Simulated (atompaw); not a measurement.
# Pseudopotential generation for selenium: PAW (atompaw), PBE

Aim: build the potential from the settings below, then test how well it stands in for the atom: scattering, ghost states and the plane-wave cutoff that it needs.

Program: atompaw 4.2.0.5. Reference atom: PBE, scalar-relativistic, spherical and spin-unpolarised. All values are calculated.

## (1) The design

The settings as typed:

```json
{
 "element": "selenium (Se, Z = 34)",
 "type": "PAW",
 "frozen core": "[Ar]",
 "valence charge": "16",
 "reference configuration": "3d10 4s2 4p4",
 "partial waves": "4s (bound): rc 1.65 bohr; 4s channel at -0.55 Ry: rc 1.65 bohr; 4p (bound): rc 1.65 bohr; 4p channel at 3.95 Ry: rc 1.60 bohr; 3d (bound): rc 0.95 bohr; 3d channel at -2.4 Ry: rc 0.95 bohr; 4f channel at 0.5 Ry: rc 1.65 bohr",
 "local potential": "bessel scheme, radius 1.60 bohr",
 "core correction": "smooth core density matched at 1.25 bohr",
 "augmentation charge": "sinc compensation charge, radius 1.60 bohr; PAW radius 1.65 bohr; waves and projectors: custom rrkj gramschmidtortho"
}
```

An earlier all-electron run gives the scale for the radii.

All-electron outer shells of the reference configuration (PBE, scalar-relativistic, ld1.x):

```tsv
shell	level (eV)	outermost node (bohr)	outermost maximum (bohr)
3s	-213.51	0.24	0.50
3p	-152.98	0.21	0.50
3d	-53.12	–	0.45
4s	-17.29	0.70	1.51
4p	-6.51	0.74	1.82
```

## (2) Generating the potential

The input, Se.input:

```
Se 34
GGA-PBE scalarrelativistic loggrid 1500 logderivrange -6 5 276
4 4 3 0 0 0
4 1 4
0 0 0
c
c
c
v
c
c
v
v
3
1.65 1.60 1.60 1.25
y
-0.55
n
y
3.95
n
y
-2.4
n
y
0.5
n
custom rrkj gramschmidtortho sinc
bessel
1.65
1.65
1.65
1.60
0.95
0.95
1.65
PWSCFOUT
UPFDX 0.0125d0 UPFXMIN -7.d0 UPFZMESH 34.d0
END
```

Launch:

```
atompaw < Se.input > Se.log
```

The output, the file Se (summary file):

```text
 Completed calculations for Se (AE)

 Exchange-correlation type: GGA, Perdew-Burke-Ernzerhof

 Radial integration grid is logarithmic 
 r0 =   2.4881001E-04 h =   8.4595402E-03   n =      1500 rmax =   8.0000000E+01

 Scalar relativistic calculation

 AEatom converged in  43 iterations
   nz     =  34.00
   delta  =       3.205050692312E-16

 All Electron Orbital energies:         
  n  l      occupancy      energy
  1  0      2.0000000E+00 -9.1911085E+02
  2  0      2.0000000E+00 -1.1812693E+02
  3  0      2.0000000E+00 -1.5692922E+01
  4  0      2.0000000E+00 -1.2706009E+00
  2  1      6.0000000E+00 -1.0389866E+02
  3  1      6.0000000E+00 -1.1243822E+01
  4  1      4.0000000E+00 -4.7858400E-01
  3  2      1.0000000E+01 -3.9046079E+00

 Total energy
   Total                    :    -4859.92702263405772

 ---
 Completed calculations for Se (SC)

 Exchange-correlation type: GGA, Perdew-Burke-Ernzerhof

 Radial integration grid is logarithmic 
 r0 =   2.4881001E-04 h =   8.4595402E-03   n =      1500 rmax =   8.0000000E+01

 Scalar relativistic calculation

 SCatom converged in   2 iterations
   nz     =  34.00
   delta  =       6.858168891441E-17

 Valence Electron Orbital energies:         
  n  l      occupancy      energy
   4  0      2.0000000E+00 -1.2706009E+00
   4  1      4.0000000E+00 -4.7858400E-01
   3  2      1.0000000E+01 -3.9046079E+00

 Total energy
   Total                    :    -4859.92702263303090
   Valence                  :     -401.55360529410132

 PAW parameters: 
       lmax =            3
         rc =    1.6609845969866364     
        irc =         1042
   rc_shape =    1.6057119502529009     
    rc_vloc =    1.6057119502529009     
    rc_core =    1.2563334165551387     
   Vloc: truncated form - Vps(r)=A.sin(qr)/r for r<rc
   Projector type: RRKJ pseudization + Gram-Schmidt ortho.
   Sinc^2 compensation charge shape zeroed at   1.6057E+00

 Number of basis functions     7
 No.   n  nodes  l      Energy         Cp coeff         Occ
  1    4    3    0   -0.1270601E+01  0.1000000E+01  0.2000000E+01
  2  999    4    0   -0.5500000E+00  0.2743077E-02  0.0000000E+00
  3    4    2    1   -0.4785840E+00  0.1000000E+01  0.4000000E+01
  4  999    3    1    0.3950000E+01  0.1321080E+00  0.0000000E+00
  5    3    0    2   -0.3904608E+01  0.1000000E+01  0.1000000E+02
  6  999    1    2   -0.2400000E+01  0.2961496E-01  0.0000000E+00
  7  999    0    3    0.5000000E+00  0.1000000E+01  0.0000000E+00

 Eigenvalues of overlap operator (in the basis of projectors):
    1        1.94007123E-01
    2        8.57028813E-01
    3        1.03417858E+00
    4        1.08031012E+00
    5        3.43824998E+00
    6        9.45832027E+00
    7        2.31822742E+01

 Orbital leakage outside PAW augmentation regions
   orb  is_core?  %out_of_sphere
   1 0    T           0.00
   2 0    T           0.00
   3 0    T           0.04
   4 0    F          53.13
   2 1    T           0.00
   3 1    T           0.11
   4 1    F          73.54
   3 2    F           0.97

 Summary of PAW energies
   Total valence energy     :   -401.55362780483222
   Smooth energy            :    141.41653105169863
   One center               :   -542.97015885653082
   Smooth kinetic           :    118.90409248009914
   Vloc energy              :     25.40092328603691
   Smooth exch-corr         :    -18.51592407911062
   One-center xc            :   -157.08671300899212
```

Wall time 8.8 s (1 thread of Intel Xeon Platinum 8488C, shared host).

Partial waves on a coarse radial grid (AE all-electron, PS pseudo):

| r (bohr) | 3d AE | 3d PS | 4p AE | 4p PS |
| --- | --- | --- | --- | --- |
| 0.063 | 0.0779 | 0.0039 | 0.1516 | 0.0026 |
| 0.127 | 0.3431 | 0.0306 | 0.1726 | 0.0107 |
| 0.190 | 0.6577 | 0.0957 | 0.0462 | 0.0237 |
| 0.254 | 0.9289 | 0.2074 | -0.1124 | 0.0418 |
| 0.317 | 1.1129 | 0.3561 | -0.2326 | 0.0642 |
| 0.381 | 1.2165 | 0.5296 | -0.2979 | 0.0911 |
| 0.444 | 1.2507 | 0.6992 | -0.3093 | 0.1211 |
| 0.508 | 1.2353 | 0.8458 | -0.2787 | 0.1546 |
| 0.571 | 1.1873 | 0.9460 | -0.2200 | 0.1901 |
| 0.635 | 1.1182 | 0.9935 | -0.1424 | 0.2281 |
| 0.698 | 1.0393 | 0.9881 | -0.0569 | 0.2667 |
| 0.762 | 0.9547 | 0.9410 | 0.0330 | 0.3066 |
| 0.825 | 0.8712 | 0.8699 | 0.1204 | 0.3460 |
| 0.888 | 0.7902 | 0.7904 | 0.2037 | 0.3851 |
| 0.952 | 0.7121 | 0.7121 | 0.2824 | 0.4239 |
| 1.015 | 0.6403 | 0.6403 | 0.3531 | 0.4608 |
| 1.079 | 0.5729 | 0.5729 | 0.4177 | 0.4967 |
| 1.142 | 0.5124 | 0.5124 | 0.4739 | 0.5300 |
| 1.206 | 0.4565 | 0.4565 | 0.5237 | 0.5616 |
| 1.269 | 0.4068 | 0.4068 | 0.5660 | 0.5902 |
| 1.333 | 0.3614 | 0.3614 | 0.6024 | 0.6166 |
| 1.396 | 0.3214 | 0.3214 | 0.6322 | 0.6398 |
| 1.460 | 0.2849 | 0.2849 | 0.6569 | 0.6602 |
| 1.523 | 0.2529 | 0.2529 | 0.6761 | 0.6772 |
| 1.587 | 0.2239 | 0.2239 | 0.6908 | 0.6910 |
| 1.650 | 0.1984 | 0.1984 | 0.7011 | 0.7011 |

## (3) Scattering by logarithmic derivatives

Taken from the files of the generation run. The phase is arctan(r·u′/u) with u = r·R, unwrapped, with energies in Ry. A pole is an energy at which the radial function vanishes at the test radius. The pseudo phase is shifted by a multiple of π to meet the all-electron one at the reference energy. Levels narrower than the energy grid can be missing from the poles. The last column is the largest difference on the grid between −1 and +1 Ry.

| channel | radius (bohr) | reference (Ry) | poles AE | poles PS | window around the reference with phases within 0.05 rad (Ry) | largest difference near zero (rad) |
| --- | --- | --- | --- | --- | --- | --- |
| s | 1.66 | -1.27 | 3.53 | 3.51 | the whole range | 0.000 |
| p | 1.66 | -0.48 | none | none | the whole range | 0.000 |
| d | 1.66 | -3.90 | -3.75 | -3.75 | below 2.7 | 0.004 |
| f | 1.66 | 0.50 | none | none | below 4.4 | 0.000 |

Phases (rad) along the scan:

| E (Ry) | d AE | d PS | p AE | p PS |
| --- | --- | --- | --- | --- |
| -6.00 | 1.304 | 1.304 | 1.288 | 1.286 |
| -5.52 | 1.284 | 1.284 | 1.272 | 1.270 |
| -5.04 | 1.251 | 1.251 | 1.253 | 1.251 |
| -4.56 | 1.174 | 1.174 | 1.231 | 1.229 |
| -4.08 | 0.378 | 0.378 | 1.204 | 1.202 |
| -3.60 | -1.672 | -1.672 | 1.170 | 1.169 |
| -3.12 | -1.781 | -1.781 | 1.128 | 1.127 |
| -2.64 | -1.828 | -1.828 | 1.072 | 1.071 |
| -2.16 | -1.863 | -1.863 | 0.996 | 0.995 |
| -1.68 | -1.896 | -1.896 | 0.886 | 0.886 |
| -1.20 | -1.931 | -1.931 | 0.721 | 0.721 |
| -0.72 | -1.973 | -1.973 | 0.460 | 0.460 |
| -0.24 | -2.024 | -2.024 | 0.068 | 0.068 |
| 0.24 | -2.091 | -2.089 | -0.395 | -0.395 |
| 0.72 | -2.182 | -2.179 | -0.773 | -0.773 |
| 1.20 | -2.313 | -2.307 | -1.021 | -1.021 |
| 1.68 | -2.513 | -2.499 | -1.179 | -1.179 |
| 2.16 | -2.821 | -2.792 | -1.285 | -1.285 |
| 2.64 | -3.245 | -3.198 | -1.360 | -1.360 |
| 3.12 | -3.676 | -3.623 | -1.416 | -1.416 |
| 3.60 | -3.996 | -3.949 | -1.459 | -1.459 |
| 4.08 | -4.204 | -4.165 | -1.494 | -1.494 |
| 4.56 | -4.340 | -4.307 | -1.524 | -1.524 |

## (4) Cutoff and ghost test in a Bessel basis

A separate test, outside the generator: the pseudo-atom's Hamiltonian at the reference potential is diagonalised in spherical Bessel functions j_l(qr) that vanish at 20 bohr, with q² up to the cutoff.

All-electron valence levels (Ry): 4s -1.2706, 4p -0.4786, 3d -3.9046. The lowest levels of each channel (Ry) by cutoff; the last column sums, over occupied levels, occupation times the distance from the level at 400 Ry. A positive value at high cutoff is not a bound level.

| cutoff (Ry) | s #1 | p #1 | d #1 | f #1 | Σ f·Δε (mRy) |
| --- | --- | --- | --- | --- | --- |
| 8 | -1.2658 | -0.4738 | 0.0644 | 0.1155 | 39719.4 |
| 25 | -1.2705 | -0.4785 | -0.1636 | 0.1155 | 37411.9 |
| 50 | -1.2707 | -0.4786 | -2.6560 | 0.1155 | 12486.3 |
| 100 | -1.2707 | -0.4786 | -3.8843 | 0.1155 | 203.9 |
| 180 | -1.2707 | -0.4786 | -3.9040 | 0.1155 | 6.7 |
| 300 | -1.2707 | -0.4786 | -3.9046 | 0.1155 | 0.4 |
| 400 | -1.2707 | -0.4786 | -3.9046 | 0.1155 | 0.0 |

The sum stays within 10 mRy from 180 Ry and within 1 mRy from 300 Ry. The sum leaves out empty levels, which can need more. Ghost test: no level below the all-electron spectrum of its channel (s, p, d, f tested).

## (5) What came out

| quantity | value |
| --- | --- |
| cutoffs for 10 and 1 mRy, occupied levels | 180 Ry and 300 Ry |
| bound ghosts | none found |
| largest phase difference near zero energy, channels read | 0.004 rad |
| lowest eigenvalue of the overlap (Bessel basis) | 0.409 (s) |
| share of valence orbitals outside the PAW sphere | 4s 53 %, 4p 74 %, 3d 1 % |
| UPF file | written |

The potential is very hard: the looser tolerance needs 180 Ry. The slowest occupied level is 3d: taken alone it needs 180 Ry to come within 1 mRy, against 15 Ry for 4s. The Bessel-basis test finds no level below the valence levels. Near zero energy the phases of the channels with partial waves agree within 0.004 rad.
